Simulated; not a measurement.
Working through vertical energies of changing the electron count of CH₄AlFSi, SMILES F[SiH]1[CH2][AlH]1

Program: the DFT code, driven from Python.

At the Python prompt:
```pycon
>>> from dataclasses import dataclass
>>> import dft as az
>>> from ase import Atoms
>>> @dataclass(frozen=True)
... class RunConfig:
...     basis_set: str = "def2-SVP"
...     functional: str = "CAM-B3LYP"
...
>>> settings = RunConfig()
>>> def single_point(molecule, charge=0, unpaired=0):
...     calc = (
...         molecule.calculation()
...         .basis(gaussian=settings.basis_set)
...         .functional(settings.functional)
...     )
...     if charge:
...         calc = calc.charge(charge)
...     if unpaired:
...         calc = calc.spin("collinear", total=unpaired)
...     report = calc.run(threads=1).report
...     if report["published_state_doubts"]:
...         print("  doubts:", report["published_state_doubts"])
...     return report["free_energy_ev"]
...
>>> atoms = Atoms(["F", "Si", "C", "Al", "H", "H", "H", "H"], positions=[
...     [-2.0273, 0.4802, 1.0658],
...     [-0.3992, 0.5829, 0.9237],
...     [0.1054, 0.2757, -0.8508],
...     [0.6797, -1.398, 0.0564],
...     [0.2708, 1.7999, 1.3861],
...     [-0.7073, 0.227, -1.5539],
...     [1.0343, 0.8861, -1.1542],
...     [1.1359, -2.9109, 0.071],
... ])
>>> ch4alfsi = az.Crystal.molecule_from_ase(atoms)
>>> # delta-SCF style differences, no relaxation
>>> parent = single_point(ch4alfsi, 0, 0)

>>> cation = single_point(ch4alfsi, 1, 1)
>>> print(f"E(N)   = {parent:.5f} eV")
E(N)   = -18284.28011 eV
>>> print(f"E(N-1) = {cation:.5f} eV  (1 unpaired)")
E(N-1) = -18276.55585 eV  (1 unpaired)
>>> print(f"vertical ionisation energy {cation - parent:.3f} eV")
vertical ionisation energy 7.724 eV
```

At this unrelaxed geometry removing an electron costs 7.72 eV.

Total energies depend on the basis set; only differences at equal settings carry meaning. The geometry is a force-field or estimated start, not a minimum of this method, and the basis set is short of its limit. All parts are taken at fixed geometry, without zero-point energy. At an unrelaxed start these energies can be a whole eV from those at the minimum, and a small affinity can change sign. The whole script took 9.7 s on 1 thread of Arm Neoverse V2, with other jobs on the host, peak memory 0.31 GiB.

(Lines on the test bed's own set-up are left out of the output.)
